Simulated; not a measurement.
# Ga: properties of a relaxed candidate

The task, for Ga: compute bands, density of states and charges, tighten the relaxation, compute its phonons and get its elastic tensor.

Computed with an electronic-structure code (DFT PBE, scalar-relativistic, plane waves, PAW, unless a step's input says otherwise).

### 1 The starting structure

The structure is cubic, space group Pm-3m (No. 221). The conventional cell has a = 2.716 Å, b = 2.716 Å, c = 2.716 Å, α = 90.00°, β = 90.00°, γ = 90.00°. Ga (site symmetry m-3m) has 6 Ga at 2.72 Å as nearest neighbours.

Coordinates:

```cif
data_structure
_symmetry_space_group_name_H-M 'Pm-3m'
_symmetry_Int_Tables_number 221
_cell_length_a 2.7165
_cell_length_b 2.7165
_cell_length_c 2.7165
_cell_angle_alpha 90.000
_cell_angle_beta 90.000
_cell_angle_gamma 90.000
_cell_volume 20.05
loop_
_atom_site_label
_atom_site_type_symbol
_atom_site_symmetry_multiplicity
_atom_site_Wyckoff_symbol
_atom_site_fract_x
_atom_site_fract_y
_atom_site_fract_z
_atom_site_occupancy
Ga1 Ga 1 b 0.50000 0.50000 0.50000 1
```

It is the end of an earlier relaxation with the same method, from a generated guess; it is a trial structure. At a tolerance of 0.05 Å it has space group Pm-3m (No. 221); it has 20.05 Å³/atom, an uncorrected energy of +0.08 eV/atom over the standard state.

### 2 Static run: bands, density of states and charges

input.yaml

```yaml
crystal:
  lattice:
    - [2.7161591794, 0.0, 0.0]
    - [0.0, 2.7161591794, 0.0]
    - [0.0, 0.0, 2.7171105552]
  atoms:
    - { symbol: Ga, position: [0.5, 0.5, 0.5] }
basis:
  ecutwfc: 420
kpoints:
  mp_grid: { grid: [20, 20, 20] }
  band_path:
    path:
      - [[0.0, 0.0, 0.0], [0.0, 0.49994163, 0.0], [0.49994163, 0.49994163, 0.0], [0.0, 0.0, 0.0], [0.49994163, 0.49994163, 0.50011674], [0.0, 0.49994163, 0.0]]
      - [[0.49994163, 0.49994163, 0.50011674], [0.49994163, 0.49994163, 0.0]]
    npoints: 14
hamiltonian:
  xc: pbe
scf:
  occupations: { method: gaussian, width: 0.1 }
  n_extra_bands: 6
output:
  forces: true
  stress: true
  eigenvalues: true
  populations: true
  dos: { projected: true, de: 0.02, nscf_kmesh: { grid: [24, 24, 24] } }
  bader: true
  write_density: true
  write_potential: true
  elf: true
  volumetric_format: npy
```

Launch:

```sh
$ dft run input.yaml --threads 1 --pin off --max-ram 2560MiB --backend cpu --events-out ev --progress --plain --runs-dir out
```

The log of the run:

```text
Warning: RAYON_NUM_THREADS=1 ignored (pool sized by the plan → 1); use --threads N
scf.n_extra_bands = 6 over 7 filled bands (N_el = 13.0): the run solves 13 bands
Engine: dft, aarch64-unknown-linux-gnu
Pseudopotentials: kind: paw
Pseudopotential: Ga, paw, valence charge 13, recommended cutoff 420 eV (normal), Ga.paw
Functional definition: PBE
  parameter kappa = 0.804
  parameter beta = 0.06672455060314922
  exchange = pbe_x(kappa = kappa, mu = beta*pi^2/3)
  correlation = pbe_c(beta = beta)
Crystal: 1 atoms, lattice volume = 20.046 Å³
Basis set: ecut = 420 eV, 389 PW (Γ), exchange–correlation on 40×40×40 points (8 copies of the dense FFT grid, shifted against one another)
Bands: 13, of which v1, the nominal top of the filled ones, is band 7 counted from 1 (6 counted from 0)
Symmetry: 16 space group operations
Space group: P4/mmm (ITA 123), of the structure as read, at distance tolerance 2.7e-5 Å
k-points: 726 of 8000
Non-local potential: Ga, projectors of the file, l = 0: 2, l = 1: 2, l = 2: 3, l = 3: 1
PAW form: soft (Blöchl's): semilocal exchange-correlation on the pseudo side does not see the compensation charge
PAW one-centre angular grid: Ga, 590 points (default); XC on 64 Gauss nodes
Initial density: superposition of atomic densities (neutral atoms: chi_scale 0, normalization atom), corrected by the library's trained network
Initial wavefunctions: pseudopotential atomic-orbital guess
Functional: x = pbe(κ = 0.804, μ = 0.2195149727645171), c = pbe(β = 0.06672455060314922)
SCF iter   1: F=—  HF=-3782.939012 eV  |F-HF|=—  |Δ(HF+E_count)|=         —  Δρ=8.38e-4  dr2=9.48e-5  ethr=1.77e-3  ⟨swp⟩=5.1  Hψ=53788  notcnv=0  defer=76
preconditioner: auto → none  [metal: Δε(μ)=0.029 eV  Ē_g=24.566 eV  σ=0.100 eV  W_gap=0.16  n_scr=6 (ndim 8)  ℏωp=29.9 eV  f_vac=0.000  D(μ)=0.54/eV (n_scr^D=0)  sad-step TF]
SCF iter   2: F=—  HF=-3782.938859 eV  |F-HF|=—  |Δ(HF+E_count)|=   1.53e-4  Δρ=3.66e-4  dr2=7.11e-6  ethr=7.30e-7  ⟨swp⟩=2.3  Hψ=19323  notcnv=0  defer=97
SCF iter   3: F=—  HF=-3782.938862 eV  |F-HF|=—  |Δ(HF+E_count)|=   3.55e-6  Δρ=2.05e-4  dr2=2.83e-6  ethr=5.47e-8  ⟨swp⟩=2.0  Hψ=12894  notcnv=0  defer=97
SCF iter   4: F=—  HF=-3782.938872 eV  |F-HF|=—  |Δ(HF+E_count)|=   9.43e-6  Δρ=4.07e-5  dr2=1.45e-7  ethr=2.17e-8  ⟨swp⟩=2.0  Hψ=12978  notcnv=0  defer=97
iter 5 did not close the SCF: its close was put off for the readings that it lacked (scf_convergence_deferred on its scf_iter line)
SCF iter   5: F=-3782.938872 eV  HF=-3782.938872 eV  |F-HF|=4.18e-9  |Δ(HF+E_count)|=   3.84e-7  Δρ=1.06e-5  dr2=8.51e-9  ethr=1.12e-9  ⟨swp⟩=2.0  Hψ=12980  notcnv=0  defer=97
SCF iter   6: F=-3782.938872 eV  HF=-3782.938872 eV  |F-HF|=2.60e-9  |Δ(HF+E_count)|=   1.62e-9  Δρ=4.24e-6  dr2=1.75e-9  ethr=6.55e-11  ⟨swp⟩=6.6  Hψ=48102  notcnv=0
SCF 1 converged in 6 iterations: F = -3782.938872 eV  dr2 = 1.75e-9
NSCF: frozen V_eff on 86 k-points
NSCF: frozen V_eff on 1183 k-points
SCF converged after 6 iterations
Free energy (F): -3782.938872 eV
Harris-Foulkes:  -3782.938872 eV  (|F-HF|=2.60e-9)
Internal energy: -3782.936196 eV  (E = F + TS)
E sigma→0 (E₀):  -3782.937534 eV
Entropy (-TS):   -0.002676 eV (-2.676 meV/atom)
Fermi energy:    8.683749 eV
--- Per-component energies (eV) ---
  E_band       = -47.443260
  E_kinetic    = 114.630286
  E_local      = -1867.341610  (includes V_loc(G=0)·N_el)
  E_nonlocal   = 421.982858
  E_hartree    = 873.367214
  E_xc         = -69.268494
  E_vxc        = -58.011093  (∫ρ·V_xc dr)
  E_paw        = -1985.417846  (= ΣΔE_a)
  E_vpaw       = -405.440484  (= ΣTr[D̂ρ^β])
  E_aug_tail   = -0.000110  (compensation charges beyond the density's cutoff)
  E_ewald      = -1270.888494
  E_smearing   = -0.002676  (= −TS)
  E_closure    = 0.000000  (closes the sum)
  Σ components = -3782.938872   (vs F -3782.938872, Δ=0.00e0)
--- Forces (eV/Å), atoms counted from 1 ---
  atom   1  Ga     0.00000000    -0.00000000     0.00000000
  max |Σ_I F_I| component: 3.16e-30 eV/Å
--- Stress (GPa, compression-positive) ---
        0.025632       0.000000       0.000000
        0.000000       0.025632       0.000000
        0.000000       0.000000      -0.002742
  P = ⅓ Tr σ = 0.0162 GPa (0.162 kbar)
--- Band table (eV; the first three rows and the last of 726) ---
  k-point 0: bands = ["-6.4034", "-6.4029", "-5.8882", "-5.8882", "-5.8879", "-1.8765", "17.6270", "17.6409", "17.6409", "20.4799", "20.4877", "23.0332", "38.2381"]
  k-point 1: bands = ["-6.4024", "-6.3944", "-5.8917", "-5.8917", "-5.8876", "-1.8259", "16.7251", "17.6936", "17.6936", "20.5302", "21.1888", "23.3455", "37.1619"]
  k-point 2: bands = ["-6.3996", "-6.3697", "-5.9018", "-5.9018", "-5.8867", "-1.6738", "15.1238", "17.8507", "17.8507", "20.6579", "21.9723", "24.5194", "35.5213"]
  k-point 725: bands = ["-6.2267", "-6.2264", "-6.2264", "-5.7434", "-5.7429", "11.3063", "11.3063", "11.3110", "12.4512", "16.8558", "16.8580", "16.8580", "18.5179"]
--- Löwdin populations: 1 site ---
  site symbol       q [e]
     0     Ga     12.9849
  spilling = 0.001163 (of n_electrons = 13.000000)
--- Bader charges: 1 site ---
  site symbol  charge [e]  shift [e]
     0     Ga      0.0000     0.0000
  estimated error of the sums over rays = 3.8e-7 e
```

Run time: 20 s. Hardware: 1 thread of Arm Neoverse V2, shared host; peak memory 0.46 GiB.

Site by site:

| atom | Löwdin electrons | Bader charge (e) | Bader volume (Å³) |
| --- | --- | --- | --- |
| Ga1 | 12.98 | +0.00 | 20.1 |

From bands.tsv, the levels nearest the Fermi level at the path's corners, in eV from the Fermi level:

```
point  band 6  band 7  band 8  band 9  band 10
    Γ  -10.56    8.94    8.96    8.96    11.80
    X   -6.20   -4.10   12.37   12.38    15.39
    M   -1.65   -0.66   -0.66    4.22    15.88
    Γ  -10.56    8.94    8.96    8.96    11.80
    R    2.62    2.62    2.63    3.77     8.17
    X   -6.20   -4.10   12.37   12.38    15.39
    R    2.62    2.62    2.63    3.77     8.17
    M   -1.65   -0.66   -0.66    4.22    15.88
```

States per cell in windows of 1 eV, from dos.tsv and pdos.tsv (zero at the Fermi level):

| from | to | total | Ga 4s | Ga 4p |
| --- | --- | --- | --- | --- |
| -8 | -7 | 0.25 | 0.13 | 0.11 |
| -7 | -6 | 0.32 | 0.18 | 0.13 |
| -6 | -5 | 0.32 | 0.19 | 0.13 |
| -5 | -4 | 0.26 | 0.14 | 0.11 |
| -4 | -3 | 0.29 | 0.12 | 0.17 |
| -3 | -2 | 0.34 | 0.10 | 0.23 |
| -2 | -1 | 0.38 | 0.08 | 0.29 |
| -1 | 0 | 0.48 | 0.07 | 0.40 |
| 0 | 1 | 0.45 | 0.06 | 0.38 |
| 1 | 2 | 0.44 | 0.07 | 0.35 |
| 2 | 3 | 0.45 | 0.08 | 0.35 |
| 3 | 4 | 0.41 | 0.07 | 0.31 |
| 4 | 5 | 0.37 | 0.06 | 0.26 |
| 5 | 6 | 0.47 | 0.08 | 0.26 |

A further 10 or so states lie below the table's range.

Density in a lattice plane of the grid's cell (edges 2.72 and 2.72 Å, at 0.500 of the third edge), which holds Ga.

Ten even steps from '0' (0.09 e/Å³) to '9' (52.09 e/Å³):
```
000000000000000000000000
000000000000000000000000
000000000000000000000000
000000000000000000000000
000000000000000000000000
000000000000000000000000
000000000011111000000000
000000000123432100000000
000000001246764210000000
000000001357975310000000
000000001246764210000000
000000000123432100000000
000000000011111000000000
000000000000000000000000
000000000000000000000000
000000000000000000000000
000000000000000000000000
000000000000000000000000
000000000000000000000000
000000000000000000000000
```
Columns run along the first of these edges and rows up along the second, over one cell in 24 and 20 even steps from the bottom left corner. Atoms in the plane (fractional): Ga at (0.50, 0.50).

ELF in the same plane.

Ten even steps from '0' (0.05) to '9' (0.50):
```
334456778888888887765443
444566777777777777766544
555666666555555566666655
666666555555555555566666
777665555443334455556677
877655544322122344555677
887655442100000124455678
987655431000000013455678
987655320001310002355678
987655320004940002355678
987655320001310002355678
987655431000000013455678
887655442100000124455678
877655544322122344555677
777665555443334455556677
666666555555555555566666
555666666555555566666655
444566777777777777766544
334456778888888887765443
333456788999999988765433
```
Columns run along the first of these edges and rows up along the second, over one cell in 24 and 20 even steps from the bottom left corner. Atoms in the plane (fractional): Ga at (0.50, 0.50).

Both are smooth fields of the valence electrons: close to the nuclei they are not physical.

Maxima of ELF outside the ion cores: 0.48 on the Ga–Ga line, 1.4 Å from Ga.

### 3 Tight relaxation for the response runs, on the response runs' mesh and smearing

input.yaml

```yaml
crystal:
  lattice:
    - [2.7161591794, 0.0, 0.0]
    - [0.0, 2.7161591794, 0.0]
    - [0.0, 0.0, 2.7171105552]
  atoms:
    - { symbol: Ga, position: [0.5, 0.5, 0.5] }
basis:
  ecutwfc: 420
kpoints:
  mp_grid: { grid: [20, 20, 20] }
hamiltonian:
  xc: pbe
scf:
  occupations: { method: fermi_dirac, width: 0.15 }
output:
  forces: true
  stress: true
  eigenvalues: true
relax:
  adjacent_minimum: "off"
  f_tol: 0.001
  max_steps: 60
  cell: { stress_tol: 0.01 }
```

Launch:

```sh
$ dft run input.yaml --threads 1 --pin off --max-ram 2560MiB --backend cpu --events-out ev --progress --plain --runs-dir out
```

The log of the run:

```text
Warning: RAYON_NUM_THREADS=1 ignored (pool sized by the plan → 1); use --threads N
[... 8 set-up lines as earlier in the session ...]
Crystal: 1 atoms, lattice volume = 20.046 Å³
Basis set: ecut = 420 eV, 389 PW (Γ), exchange–correlation on 40×40×40 points (8 copies of the dense FFT grid, shifted against one another)
Bands: 11, of which v1, the nominal top of the filled ones, is band 7 counted from 1 (6 counted from 0)
[... 2 set-up lines as earlier in the session ...]
k-points: 726 of 8000
[... 6 set-up lines as earlier in the session ...]
SCF iter   1: F=—  HF=-3782.955502 eV  |F-HF|=—  |Δ(HF+E_count)|=         —  Δρ=8.14e-4  dr2=1.02e-4  ethr=1.77e-3  ⟨swp⟩=5.0  Hψ=46378  notcnv=0
preconditioner: auto → none  [metal: Δε(μ)=0.029 eV  Ē_g=21.552 eV  σ=0.150 eV  W_gap=0.05  n_scr=6 (ndim 8)  ℏωp=29.9 eV  f_vac=0.000  D(μ)=0.47/eV (n_scr^D=0)  sad-step TF]
SCF iter   2: F=—  HF=-3782.955323 eV  |F-HF|=—  |Δ(HF+E_count)|=   1.79e-4  Δρ=4.26e-4  dr2=1.00e-5  ethr=7.88e-7  ⟨swp⟩=2.1  Hψ=17848  notcnv=0
SCF iter   3: F=—  HF=-3782.955325 eV  |F-HF|=—  |Δ(HF+E_count)|=   1.96e-6  Δρ=2.28e-4  dr2=3.52e-6  ethr=7.72e-8  ⟨swp⟩=2.0  Hψ=12083  notcnv=0
SCF iter   4: F=—  HF=-3782.955334 eV  |F-HF|=—  |Δ(HF+E_count)|=   8.91e-6  Δρ=4.10e-5  dr2=1.51e-7  ethr=2.70e-8  ⟨swp⟩=2.0  Hψ=12715  notcnv=0
iter 5 did not close the SCF: its close was put off for the readings that it lacked (scf_convergence_deferred on its scf_iter line)
SCF iter   5: F=-3782.955335 eV  HF=-3782.955335 eV  |F-HF|=2.54e-10  |Δ(HF+E_count)|=   3.26e-7  Δρ=5.64e-6  dr2=2.04e-9  ethr=1.16e-9  ⟨swp⟩=2.0  Hψ=12717  notcnv=0
SCF iter   6: F=-3782.955335 eV  HF=-3782.955335 eV  |F-HF|=4.69e-10  |Δ(HF+E_count)|=   1.23e-9  Δρ=1.79e-6  dr2=3.07e-10  ethr=1.57e-11  ⟨swp⟩=1.9  Hψ=24183  notcnv=0
SCF 1 converged in 6 iterations: F = -3782.955335 eV  dr2 = 3.07e-10
relax step   1: F+E_penalty+E_count = -3782.95533463 eV  Δ(F+E_penalty+E_count) = +0.000e0 eV  max|allowed force component| = 0.000e0 eV/Å  Δτ_max = 0.0000 Å  P = +0.238 GPa  Ω = 20.046 Å³  (6 SCF iters, dr2 threshold 1.00e-7 eV, accepted)
Crystal: 1 atoms, lattice volume = 20.126 Å³
Initial density: handed on by an earlier stage of this run
Initial wavefunctions: those handed on with the density
iter 1 solved again at ethr=1.48e-8 eV; its pass at ethr=3.10e-3 eV (dr2=1.92e-6 eV) is discarded
SCF iter   1: F=—  HF=-3782.955392 eV  |F-HF|=—  |Δ(HF+E_count)|=         —  Δρ=1.17e-4  dr2=2.57e-6  ethr=1.48e-8  ⟨swp⟩=2.1  Hψ=59680  notcnv=0
preconditioner: auto → none  [metal: Δε(μ)=0.031 eV  Ē_g=21.508 eV  σ=0.150 eV  W_gap=0.05  n_scr=6 (ndim 8)  ℏωp=29.8 eV  f_vac=0.000  D(μ)=0.47/eV (n_scr^D=0)]
SCF iter   2: F=—  HF=-3782.955387 eV  |F-HF|=—  |Δ(HF+E_count)|=   4.65e-6  Δρ=5.62e-5  dr2=2.50e-7  ethr=1.48e-8  ⟨swp⟩=2.0  Hψ=12463  notcnv=0
SCF iter   3: F=-3782.955387 eV  HF=-3782.955387 eV  |F-HF|=4.78e-9  |Δ(HF+E_count)|=   3.80e-8  Δρ=2.33e-5  dr2=7.20e-8  ethr=7.69e-10  ⟨swp⟩=4.2  Hψ=27380  notcnv=0
SCF 2 converged in 3 iterations: F = -3782.955387 eV  dr2 = 7.20e-8
relax step   2: F+E_penalty+E_count = -3782.95538737 eV  Δ(F+E_penalty+E_count) = -5.274e-5 eV  max|allowed force component| = 0.000e0 eV/Å  Δτ_max = 0.0000 Å  P = +0.053 GPa  Ω = 20.126 Å³  energy of the carried Pulay correction = -2.055e-5 eV  (3 SCF iters, dr2 threshold 1.00e-7 eV, accepted)
Crystal: 1 atoms, lattice volume = 20.150 Å³
iter 1 solved again at ethr=3.54e-9 eV; its pass at ethr=3.10e-3 eV (dr2=4.60e-7 eV) is discarded
SCF iter   1: F=—  HF=-3782.955390 eV  |F-HF|=—  |Δ(HF+E_count)|=         —  Δρ=5.64e-5  dr2=5.43e-7  ethr=3.54e-9  ⟨swp⟩=2.0  Hψ=59464  notcnv=0
preconditioner: auto → none  [metal: Δε(μ)=0.029 eV  Ē_g=21.498 eV  σ=0.150 eV  W_gap=0.05  n_scr=6 (ndim 8)  ℏωp=29.8 eV  f_vac=0.000  D(μ)=0.47/eV (n_scr^D=0)]
SCF iter   2: F=—  HF=-3782.955385 eV  |F-HF|=—  |Δ(HF+E_count)|=   4.09e-6  Δρ=2.97e-5  dr2=7.13e-8  ethr=3.54e-9  ⟨swp⟩=2.1  Hψ=12195  notcnv=0
SCF iter   3: F=—  HF=-3782.955385 eV  |F-HF|=—  |Δ(HF+E_count)|=   6.19e-9  Δρ=1.14e-5  dr2=1.63e-8  ethr=5.48e-10  ⟨swp⟩=2.0  Hψ=11630  notcnv=0
SCF iter   4: F=-3782.955385 eV  HF=-3782.955385 eV  |F-HF|=1.60e-10  |Δ(HF+E_count)|=   4.61e-9  Δρ=1.90e-6  dr2=3.95e-10  ethr=6.56e-11  ⟨swp⟩=4.0  Hψ=24287  notcnv=0
SCF 3 converged in 4 iterations: F = -3782.955385 eV  dr2 = 3.95e-10
relax step   3: F+E_penalty+E_count = -3782.95538545 eV  Δ(F+E_penalty+E_count) = +1.918e-6 eV  max|allowed force component| = 0.000e0 eV/Å  Δτ_max = 0.0000 Å  P = +0.000 GPa  Ω = 20.150 Å³  energy of the carried Pulay correction = -2.652e-5 eV  (4 SCF iters, dr2 threshold 8.53e-9 eV, accepted)
Initial wavefunctions: pseudopotential atomic-orbital guess (no wavefunctions were taken with the density)
iter 1 solved again at ethr=6.37e-8 eV; its pass at ethr=3.10e-3 eV (dr2=8.28e-6 eV) is discarded
SCF iter   1: F=—  HF=-3782.955417 eV  |F-HF|=—  |Δ(HF+E_count)|=         —  Δρ=4.83e-6  dr2=1.72e-9  ethr=6.37e-8  ⟨swp⟩=2.5  Hψ=65206  notcnv=0
eigensolver tolerance schedule: the retry pair's looser diagonalisation over-reported the residual by 4807.71 of it (diagonalisation noise at 0.11 of the residual, at the tolerance the schedule requests for it); recorded, not acted on — ethr = c·dr2/N_el stays at c = 1.0e-1
preconditioner: auto → none  [metal: Δε(μ)=0.030 eV  Ē_g=21.496 eV  σ=0.150 eV  W_gap=0.05  n_scr=6 (ndim 8)  ℏωp=29.8 eV  f_vac=0.000  D(μ)=0.47/eV (n_scr^D=0)]
SCF iter   2: F=—  HF=-3782.955413 eV  |F-HF|=—  |Δ(HF+E_count)|=   4.17e-6  Δρ=5.75e-6  dr2=3.17e-9  ethr=1.32e-11  ⟨swp⟩=2.2  Hψ=13386  notcnv=0
SCF iter   3: F=—  HF=-3782.955413 eV  |F-HF|=—  |Δ(HF+E_count)|=  3.70e-10  Δρ=8.75e-7  dr2=6.25e-11  ethr=1.32e-11  ⟨swp⟩=2.0  Hψ=12734  notcnv=0
SCF iter   4: F=—  HF=-3782.955413 eV  |F-HF|=—  |Δ(HF+E_count)|=  2.23e-11  Δρ=1.56e-7  dr2=3.33e-12  ethr=4.81e-13 (applied; sched 1.00e-12)  ⟨swp⟩=2.0  Hψ=12776  notcnv=0
SCF iter   5: F=-3782.955413 eV  HF=-3782.955413 eV  |F-HF|=9.09e-13  |Δ(HF+E_count)|=  4.55e-13  Δρ=2.57e-8  dr2=4.90e-14  ethr=1.00e-12  ⟨swp⟩=3.0  Hψ=29106  notcnv=0
SCF 4 converged in 5 iterations: F = -3782.955413 eV  dr2 = 4.90e-14
relax step   4: F+E_penalty+E_count = -3782.95541317 eV  Δ(F+E_penalty+E_count) = -2.772e-5 eV  max|allowed force component| = 0.000e0 eV/Å  Δτ_max = 0.0000 Å  P = -0.000 GPa  Ω = 20.150 Å³  stress off target by 3.80e-3 GPa  SCF on the basis re-selected at this cell (its energy is not comparable with the rows above)  (5 SCF iters)
basis re-selected at this cell: Δ(F+E_penalty+E_count) = -2.772e-5 eV, ΔP = -0.001 GPa vs the last step (what re-selecting the basis moved, of the pressure what is left beyond the Pulay correction that the steps carried, after the strain that the cell walked since its last selection, with what the two solves' SCF thresholds leave and, on support functions, any second-order correction that the steps lacked; it is no measure of the basis error at this ecutwfc). This SCF's stress stands 3.80e-3 GPa from its target on what of the cell is left free (relax.cell.stress_tol is 1.00e-2 GPa) and its largest allowed force component is 0.00e0 eV/Å (relax.f_tol is 1.00e-3 eV/Å): within both
SCF converged after 5 iterations
Free energy (F): -3782.955413 eV
Harris-Foulkes:  -3782.955413 eV  (|F-HF|=9.09e-13)
Internal energy: -3782.920567 eV  (E = F + TS)
E sigma→0 (E₀):  -3782.937990 eV
Entropy (-TS):   -0.034846 eV (-34.846 meV/atom)
Fermi energy:    8.631057 eV
--- Per-component energies (eV) ---
  E_band       = -48.151761
  E_kinetic    = 114.604652
  E_local      = -1870.959774  (includes V_loc(G=0)·N_el)
  E_nonlocal   = 421.959723
  E_hartree    = 874.805287
  E_xc         = -69.255448
  E_vxc        = -57.988502  (∫ρ·V_xc dr)
  E_paw        = -1985.380656  (= ΣΔE_a)
  E_vpaw       = -405.378320  (= ΣTr[D̂ρ^β])
  E_aug_tail   = -0.000102  (compensation charges beyond the density's cutoff)
  E_ewald      = -1268.694249
  E_smearing   = -0.034846  (= −TS)
  E_closure    = 0.000000  (closes the sum)
  Σ components = -3782.955413   (vs F -3782.955413, Δ=0.00e0)
--- Forces (eV/Å), atoms counted from 1 ---
  atom   1  Ga    -0.00000000    -0.00000000    -0.00000000
  max |Σ_I F_I| component: 4.42e-29 eV/Å
--- Stress (GPa, compression-positive) ---
        0.001258      -0.000000      -0.000000
       -0.000000       0.001258      -0.000000
       -0.000000      -0.000000      -0.003799
  P = ⅓ Tr σ = -0.0004 GPa (-0.004 kbar)
--- Band table (eV; the first three rows and the last of 726) ---
  k-point 0: bands = ["-6.4562", "-6.4561", "-5.9474", "-5.9474", "-5.9473", "-1.9042", "17.5366", "17.5393", "17.5393", "20.3886", "20.3901"]
  k-point 1: bands = ["-6.4552", "-6.4476", "-5.9508", "-5.9508", "-5.9470", "-1.8538", "16.6389", "17.5918", "17.5918", "20.4325", "21.0911"]
  k-point 2: bands = ["-6.4525", "-6.4231", "-5.9609", "-5.9609", "-5.9462", "-1.7023", "15.0434", "17.7481", "17.7481", "20.5594", "21.8635"]
  k-point 725: bands = ["-6.2814", "-6.2814", "-6.2814", "-5.8040", "-5.8039", "11.2343", "11.2343", "11.2351", "12.3273", "16.7788", "16.7793"]
--- Relaxed structure (3 steps of the walk, 3 accepted, 1 SCFs on fresh bases) ---
  F+E_penalty+E_count = -3782.95541317 eV   max|allowed force component| = 0.000e0 eV/Å   (the final SCF, on the basis selected at the relaxed cell)
  cell:  # Å, volume = 20.1497 Å³
    - [2.721114328929712, -2.4071314185721644e-35, 0.0]
    - [-2.4071314185721644e-35, 2.721114328929712, 0.0]
    - [0.0, 0.0, 2.721295160349448]
  atoms:
    - { symbol: Ga, position: [0.49999999999999994, 0.49999999999999994, 0.5] }
```

Wall time 30 s (1 thread of Arm Neoverse V2, shared host); peak memory 0.46 GiB.

The steps of the relaxation:

| step | energy from step 1 (eV/cell) | largest force component (eV/Å) | pressure (GPa) | volume (Å³) |
| --- | --- | --- | --- | --- |
| 1 | 0.0000 | 0.0000 | 0.24 | 20.05 |
| 2 | -0.0001 | 0.0000 | 0.05 | 20.13 |
| 3 | -0.0001 | 0.0000 | 0.00 | 20.15 |
| 4 | -0.0001 | 0.0000 | 0.00 | 20.15 |

Step 1 is the start. Step 4 repeats the geometry before it on a plane-wave basis chosen anew for that cell, so its energy need not be comparable with the rows above.

|  | before | after | change |
| --- | --- | --- | --- |
| a (Å) | 2.716 | 2.721 | +0.2 % |
| b (Å) | 2.716 | 2.721 | +0.2 % |
| c (Å) | 2.717 | 2.721 | +0.2 % |
| volume (Å³/atom) | 20.05 | 20.15 | +0.5 % |
| shortest distance (Å) | 2.716 | 2.721 | +0.2 % |
| space group (0.01 Å) | Pm-3m | Pm-3m | same |

[end of part 1 of 2]
